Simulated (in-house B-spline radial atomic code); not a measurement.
# Th⁸⁵⁺: excited configurations in jj coupling

How much energy does it take to promote electrons of Th⁸⁵⁺ to other shells? Each configuration is solved by itself and compared with the reference.

The numbers are computed with in-house B-spline radial atomic code version 1 (Dirac-Hartree-Fock, average of configuration, Fermi nucleus, basis-set limit), except any that are marked as measured or tabulated.

### 1 The atom as given

- element: thorium (Z = 90)
- charge: +85
- electrons: 5
- configuration: 1s2 2s2 2p-1
- Hamiltonian: Dirac-Coulomb
- nucleus: Fermi, rms radius 5.785 fm

In configurations, a minus sign after the shell means j = l − 1/2 and a plus sign j = l + 1/2; the count of electrons follows.

The run's settings:

```ini
Z = 90
electrons = 5.0
configuration = 1s2 2s2 2p-1
hamiltonian = dirac
method = hf
spin_polarised = False
nucleus = fermi
rms_radius = 5.7848
mass_number = 232
atomic_mass = 232.038053606
speed_of_light = 137.035999084
```

From the earlier run of the reference: total energy -12536.069012 hartree. Levels, eight at most:

| orbital | occupation | energy (eV) | <r> (bohr) |
| --- | --- | --- | --- |
| 1s1/2 | 2 | -121692.5 | 0.01405 |
| 2s1/2 | 2 | -30319.9 | 0.05658 |
| 2p1/2 | 1 | -30042.4 | 0.04562 |

### 2 Configuration 1s2 2s1 2p+1 4p+1

The settings differ from step 1 so:

```diff
@@ -2,3 +2,3 @@
 electrons = 5.0
-configuration = 1s2 2s2 2p-1
+configuration = 1s2 2s1 2p+1 4p+1
 hamiltonian = dirac
```

From the run's result record (rounded, not every field):

```text
status: converged
iterations: 12
energy [hartree]: {"total": -11524.3367843, "kinetic": 14935.1119381, "nuclear": -26651.8190793, "coulomb": 266.845112377, "exact_exchange": -74.474755516}
breit [hartree]: {"gaunt": 14.03363, "retardation": -0.5655579, "frequency_dependence": -0.2063869}
qed [hartree]: {"self_energy": 26.04346, "uehling": -6.533081, "wichmann_kroll": 0.338168}
recoil [hartree]: 0.02546564
total_with_corrections [hartree]: -11491.201088
orbitals [hartree, bohr; first row names the columns]:
  - ["name", "occ", "eps", "<r>"]
  - ["1s1/2", 2.0, -4493.7385, 0.014045]
  - ["2s1/2", 1.0, -1126.7487, 0.056336]
  - ["2p3/2", 1.0, -965.03277, 0.055674]
  - ["4p3/2", 1.0, -252.70803, 0.25389]
sum_r [bohr^k]: {"-1": 296.2404, "1": 0.3939947, "2": 0.08210615}
energy_minus_base [hartree]: 1011.73223
energy_minus_base_with_corrections [hartree]: 1007.19049
```

Wall time 0.25 s (1 thread, shared host).

energy_minus_base is the energy less that of the reference run.

### 3 1s2 2s1 2p-1 5s1

The settings differ from step 2 so:

```diff
@@ -2,3 +2,3 @@
 electrons = 5.0
-configuration = 1s2 2s1 2p+1 4p+1
+configuration = 1s2 2s1 2p-1 5s1
 hamiltonian = dirac
```

From the record:

```text
status: converged
iterations: 13
energy [hartree]: {"total": -11584.2642591, "kinetic": 15392.4683092, "nuclear": -27174.1975029, "coulomb": 272.063312826, "exact_exchange": -74.5983782314}
breit [hartree]: {"gaunt": 15.43912, "retardation": -0.5215599, "frequency_dependence": 0.02962635}
qed [hartree]: {"self_energy": 26.11096, "uehling": -6.633069, "wichmann_kroll": 0.3438684}
recoil [hartree]: 0.02459795
total_with_corrections [hartree]: -11549.4707184
orbitals [hartree, bohr; first row names the columns]:
  - ["name", "occ", "eps", "<r>"]
  - ["1s1/2", 2.0, -4490.3014, 0.014051]
  - ["2s1/2", 1.0, -1122.7648, 0.057225]
  - ["2p1/2", 1.0, -1116.7562, 0.045421]
  - ["5s1/2", 1.0, -166.67561, 0.3947]
sum_r [bohr^k]: {"-1": 302.046, "1": 0.5254528, "2": 0.1829144}
energy_minus_base [hartree]: 951.804753
energy_minus_base_with_corrections [hartree]: 948.920859
```

Wall time 0.23 s (1 thread, shared host).

### 4 Configuration 1s2 2s2 6f+1

The settings differ from step 3 so:

```diff
@@ -2,3 +2,3 @@
 electrons = 5.0
-configuration = 1s2 2s1 2p-1 5s1
+configuration = 1s2 2s2 6f+1
 hamiltonian = dirac
```

From the record:

```text
status: converged
iterations: 6
energy [hartree]: {"total": -11535.6785782, "kinetic": 15322.7769955, "nuclear": -27040.9376322, "coulomb": 273.235330903, "exact_exchange": -90.7532723571}
breit [hartree]: {"gaunt": 14.13967, "retardation": -0.3293404, "frequency_dependence": 0.04236324}
qed [hartree]: {"self_energy": 27.798, "uehling": -7.029666, "wichmann_kroll": 0.3626038}
recoil [hartree]: 0.02727243
total_with_corrections [hartree]: -11500.6676798
orbitals [hartree, bohr; first row names the columns]:
  - ["name", "occ", "eps", "<r>"]
  - ["1s1/2", 2.0, -4496.8754, 0.014039]
  - ["2s1/2", 2.0, -1127.9209, 0.056342]
  - ["6f7/2", 1.0, -103.60396, 0.55155]
sum_r [bohr^k]: {"-1": 300.5729, "1": 0.6923135, "2": 0.3533823}
energy_minus_base [hartree]: 1000.39043
energy_minus_base_with_corrections [hartree]: 997.723898
```

It took 0.12 s on 1 thread, shared host.

### 5 Configuration 1s2 2s2 6d-1

The settings differ from step 4 so:

```diff
@@ -2,3 +2,3 @@
 electrons = 5.0
-configuration = 1s2 2s2 6f+1
+configuration = 1s2 2s2 6d-1
 hamiltonian = dirac
```

From the record:

```text
status: converged
iterations: 6
energy [hartree]: {"total": -11537.6729785, "kinetic": 15328.6275657, "nuclear": -27048.9555305, "coulomb": 273.441245387, "exact_exchange": -90.7862591668}
breit [hartree]: {"gaunt": 14.14933, "retardation": -0.3305082, "frequency_dependence": 0.04319565}
qed [hartree]: {"self_energy": 27.79744, "uehling": -7.029534, "wichmann_kroll": 0.3625978}
recoil [hartree]: 0.02727714
total_with_corrections [hartree]: -11502.6531709
orbitals [hartree, bohr; first row names the columns]:
  - ["name", "occ", "eps", "<r>"]
  - ["1s1/2", 2.0, -4496.7871, 0.014039]
  - ["2s1/2", 2.0, -1127.9227, 0.056345]
  - ["6d3/2", 1.0, -105.59838, 0.57431]
sum_r [bohr^k]: {"-1": 300.662, "1": 0.715075, "2": 0.3812386}
energy_minus_base [hartree]: 998.396034
energy_minus_base_with_corrections [hartree]: 995.738407
```

It took 0.11 s on 1 thread, shared host.

### 6 1s2 2s1 2p-1 3d-1

The settings differ from step 5 so:

```diff
@@ -2,3 +2,3 @@
 electrons = 5.0
-configuration = 1s2 2s2 6d-1
+configuration = 1s2 2s1 2p-1 3d-1
 hamiltonian = dirac
```

From the record:

```text
status: converged
iterations: 6
energy [hartree]: {"total": -11848.6216869, "kinetic": 15654.0177685, "nuclear": -27725.701288, "coulomb": 298.146248168, "exact_exchange": -75.0844155314}
breit [hartree]: {"gaunt": 15.54853, "retardation": -0.5484809, "frequency_dependence": 0.02946651}
qed [hartree]: {"self_energy": 25.98796, "uehling": -6.602814, "wichmann_kroll": 0.3423864}
recoil [hartree]: 0.02488273
total_with_corrections [hartree]: -11813.83975
orbitals [hartree, bohr; first row names the columns]:
  - ["name", "occ", "eps", "<r>"]
  - ["1s1/2", 2.0, -4483.684, 0.014051]
  - ["2s1/2", 1.0, -1120.817, 0.056417]
  - ["2p1/2", 1.0, -1110.6158, 0.045469]
  - ["3d3/2", 1.0, -426.75901, 0.11494]
sum_r [bohr^k]: {"-1": 308.1733, "1": 0.244931, "2": 0.02222138}
energy_minus_base [hartree]: 687.447325
energy_minus_base_with_corrections [hartree]: 684.551828
```

Wall time 0.15 s (1 thread, shared host).

### 7 Run with 1s2 2s2 2p+1

The settings differ from step 6 so:

```diff
@@ -2,3 +2,3 @@
 electrons = 5.0
-configuration = 1s2 2s1 2p-1 3d-1
+configuration = 1s2 2s2 2p+1
 hamiltonian = dirac
```

From the record:

```text
status: converged
iterations: 6
energy [hartree]: {"total": -12399.3447129, "kinetic": 16231.1068361, "nuclear": -28876.1569781, "coulomb": 340.63258963, "exact_exchange": -94.9271605625}
breit [hartree]: {"gaunt": 15.53504, "retardation": -0.6789711, "frequency_dependence": -0.1621512}
qed [hartree]: {"self_energy": 28.03491, "uehling": -7.023456, "wichmann_kroll": 0.3624814}
recoil [hartree]: 0.02774049
total_with_corrections [hartree]: -12363.2491186
orbitals [hartree, bohr; first row names the columns]:
  - ["name", "occ", "eps", "<r>"]
  - ["1s1/2", 2.0, -4477.4936, 0.014046]
  - ["2s1/2", 2.0, -1115.6778, 0.056532]
  - ["2p3/2", 1.0, -967.29649, 0.054729]
sum_r [bohr^k]: {"-1": 320.964, "1": 0.195885, "2": 0.01185955}
energy_minus_base [hartree]: 136.724299
energy_minus_base_with_corrections [hartree]: 135.142459
```

Wall time 0.12 s (1 thread, shared host).

Radial density 4πr²n(r) and radial functions P(r) = rR(r):

| r (bohr) | 4πr²n | 2s1/2 | 2p3/2 |
| --- | --- | --- | --- |
| 0.000816 | 14.67 | 0.9749 | 0.0148 |
| 0.00109 | 21.69 | 1.1790 | 0.0252 |
| 0.00145 | 31.32 | 1.4067 | 0.0425 |
| 0.00194 | 44.50 | 1.6600 | 0.0721 |
| 0.00259 | 61.14 | 1.9173 | 0.1209 |
| 0.00346 | 80.65 | 2.1536 | 0.2010 |
| 0.00462 | 100.7 | 2.3218 | 0.3296 |
| 0.00617 | 116.7 | 2.3537 | 0.5314 |
| 0.00824 | 122.7 | 2.1575 | 0.8374 |
| 0.0110 | 113.4 | 1.6317 | 1.2792 |
| 0.0147 | 89.62 | 0.6931 | 1.8792 |
| 0.0196 | 62.33 | -0.6369 | 2.6084 |
| 0.0262 | 47.19 | -2.2018 | 3.3781 |
| 0.0349 | 50.03 | -3.5760 | 3.9662 |
| 0.0466 | 55.46 | -4.2668 | 4.1053 |
| 0.0623 | 44.12 | -3.9042 | 3.5797 |
| 0.0831 | 20.96 | -2.6791 | 2.4907 |
| 0.111 | 5.060 | -1.2885 | 1.2768 |
| 0.148 | 0.5207 | -0.3971 | 0.4395 |
| 0.198 | 0.01674 | -0.0664 | 0.0866 |

On the record's full grid the radial density has clear maxima near r = 0.0082, 0.047 bohr.

X-ray form factor of the spherical density:

| sinθ/λ (1/Å) | f (electrons) |
| --- | --- |
| 0 | 5.000 |
| 0.1 | 4.999 |
| 0.2 | 4.997 |
| 0.3 | 4.992 |
| 0.4 | 4.986 |
| 0.6 | 4.969 |
| 0.8 | 4.945 |
| 1 | 4.914 |
| 1.4 | 4.833 |
| 1.8 | 4.730 |
| 2.5 | 4.500 |
| 4 | 3.874 |
| 6 | 3.001 |

### 8 The excitation energies

| net move | configuration | energy above the reference (eV) | with Breit, QED, recoil (eV) | largest <r> (bohr) |
| --- | --- | --- | --- | --- |
| 2p1/2 → 2p3/2 | 1s2 2s2 2p+1 | 3720.46 | 3677.41 | 0.0565 |
| 2s → 3d3/2 | 1s2 2s1 2p-1 3d-1 | 18706.4 | 18627.6 | 0.115 |
| 2s → 5s | 1s2 2s1 2p-1 5s1 | 25899.9 | 25821.5 | 0.395 |
| 2p1/2 → 6d3/2 | 1s2 2s2 6d-1 | 27167.7 | 27095.4 | 0.574 |
| 2p1/2 → 6f7/2 | 1s2 2s2 6f+1 | 27222.0 | 27149.5 | 0.552 |
| 2p1/2, 2s → 2p3/2, 4p3/2 | 1s2 2s1 2p+1 4p+1 | 27530.6 | 27407.0 | 0.254 |

The energies run from 3720.46 eV (2p1/2 → 2p3/2) to 27530.6 eV (2p1/2, 2s → 2p3/2, 4p3/2). Two partly filled shells share a symmetry and can mix in the average, which may lower the energy, for: 2s → 5s; 2p1/2, 2s → 2p3/2, 4p3/2. These are averages over configurations, without correlation, not spectroscopic levels.
